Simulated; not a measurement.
**CH3Cl2Si (SMILES [CH2][SiH](Cl)Cl): UHF/6-31G(d) (spherical functions)**

What is the vertical doublet–quartet gap of CH3Cl2Si at UHF/6-31G* (spherical functions)? 

The results are computed with an electronic-structure code.

58 further runs of the same task are left out: 2 that didn't finish, 56 set aside as unsound or not needed. Runs told in other sessions of the task aren't counted.

### 1 The system as given

CH3Cl2Si has 7 atoms, charge 0, and is taken as a doublet. SMILES: `[CH2][SiH](Cl)Cl`. The shape is that of a PBE0-D4/def2-TZVP optimisation. This is one conformer, not always the lowest.

Bond lengths: C1–Si2 1.823 Å, Si2–Cl3 2.049 Å, Si2–Cl4 2.049 Å, C1–H5 1.085 Å, C1–H6 1.085 Å, Si2–H7 1.475 Å. Angles: C1–Si2–Cl3 110.0°, C1–Si2–Cl4 110.0°, Cl3–Si2–Cl4 107.9°, C1–Si2–H7 112.5°, Cl3–Si2–H7 108.1°, Cl4–Si2–H7 108.2°, Si2–C1–H5 122.1°, Si2–C1–H6 122.1°, H5–C1–H6 115.8°.

### 2 A single-point energy at UHF/6-31G(d) (spherical functions)

Contents of job.yaml:

```yaml
crystal:
  periodic: [false, false, false]
  atoms:
    - {symbol: C, position_ang: [-0.692700, 0.892600, 0.197500]}
    - {symbol: Si, position_ang: [0.466300, -0.499500, -0.003900]}
    - {symbol: Cl, position_ang: [1.593800, -0.235400, -1.694300]}
    - {symbol: Cl, position_ang: [-0.574000, -2.252500, -0.209200]}
    - {symbol: H, position_ang: [-1.447700, 1.127200, -0.545500]}
    - {symbol: H, position_ang: [-0.668800, 1.540600, 1.067500]}
    - {symbol: H, position_ang: [1.384500, -0.641000, 1.142000]}
basis:
  gaussian:
    orbitals: 6-31G_st_-spherical.json
magnetization:
  spin_polarized: true
  initial_magnetization: 1
hamiltonian:
  xc: hf
accuracy: high
output: {orbitals: {seedname: orbitals}}
```

The basis set 6-31G* is read from a file made from the Basis Set Exchange's data (not shown).

Command:

```console
$ dft run job.yaml --threads 1 --pin off --max-ram 3480MiB --events-out events.jsonl --progress --plain --runs-dir runs
```

The program printed:

```text
Warning: RAYON_NUM_THREADS=1 ignored (pool sized by the plan → 1); use --threads N
Functional definition: HF
  name "HF"
  exchange = exact_x
  correlation = 0
1599 factors; integrals over basis functions are off by at most 3.7e-9 eV
mean field evaluation 1: about -33946.2177 eV, gradient 1.4e1 eV
mean field evaluation 2: about -33946.3038 eV, gradient 1.4e1 eV
mean field evaluation 4: about -33947.7933 eV, gradient 1.7e0 eV
mean field evaluation 8: about -33947.8258 eV, gradient 2.3e-1 eV
mean field evaluation 16: about -33947.8269 eV, gradient 2.7e-8 eV
mean field -33947.82689157 eV, -1247.5596276017 hartree, gradient 5.3e-8 eV, S^2 0.759953; 0 other end points of the search recorded, 0 dependent functions left out
reference -33947.82689157 eV, -1247.5596276017 hartree; 29, 28 occupied and 45, 46 virtual orbitals, 1599 factors
Total energy: -33947.82689157 eV, -1247.5596276017 hartree
```

It took 2.6 s on 1 thread of Arm Neoverse V2, shared host; peak memory 0.25 GiB.

### 3 The quartet, same level

Contents of molecule.yaml:

```yaml
basis:
  gaussian: {orbitals: 6-31G_st_-spherical.json}
crystal:
  periodic: [false, false, false]
  atoms:
    - symbol: C
      position_ang: [-0.692700, 0.892600, 0.197500]
    - symbol: Si
      position_ang: [0.466300, -0.499500, -0.003900]
    - symbol: Cl
      position_ang: [1.593800, -0.235400, -1.694300]
    - symbol: Cl
      position_ang: [-0.574000, -2.252500, -0.209200]
    - symbol: H
      position_ang: [-1.447700, 1.127200, -0.545500]
    - symbol: H
      position_ang: [-0.668800, 1.540600, 1.067500]
    - symbol: H
      position_ang: [1.384500, -0.641000, 1.142000]
magnetization: {spin_polarized: true, initial_magnetization: 3}
hamiltonian: {xc: hf}
accuracy: high
output: {orbitals: {seedname: orbitals}}
```

The basis set 6-31G* is read from a file made from the Basis Set Exchange's data (not shown).

Command:

```console
$ dft run molecule.yaml --threads 1 --pin off --max-ram 3480MiB --events-out events.jsonl --progress --plain --runs-dir runs
```

The program printed, cut to the lines that bear on the results:

```text
Warning: RAYON_NUM_THREADS=1 ignored (pool sized by the plan → 1); use --threads N
Functional definition: HF
  name "HF"
[...]
1599 factors; integrals over basis functions are off by at most 3.7e-9 eV
[...]
mean field -33939.39017354 eV, -1247.2495839326 hartree, gradient 2.3e-8 eV, S^2 3.770037; 6 other end points of the search recorded, 0 dependent functions left out
reference -33939.39017354 eV, -1247.2495839326 hartree; 30, 27 occupied and 44, 47 virtual orbitals, 1599 factors
Total energy: -33939.39017354 eV, -1247.2495839326 hartree
```

Wall time 21 s (1 thread of Arm Neoverse V2, shared host); peak memory 0.39 GiB.

### 4 What came out

At UHF/6-31G* (spherical functions):

| quantity | value |
| --- | --- |
| doublet: total energy | -1247.55963 Eh |
| doublet: HOMO energy (highest over α and β) | -11.26 eV |
| doublet: LUMO energy (lowest over α and β) | 1.56 eV |
| doublet: ⟨S²⟩ | 0.760 |
| quartet: total energy | -1247.24958 Eh |
| quartet: HOMO energy (highest over α and β) | -3.53 eV |
| quartet: LUMO energy (lowest over α and β) | -3.21 eV |
| quartet: ⟨S²⟩ | 3.770 |
| vertical energy of the quartet above the doublet | 8.437 eV |

In words: At this shape the quartet lies 8.44 eV (195 kcal/mol) above the doublet.
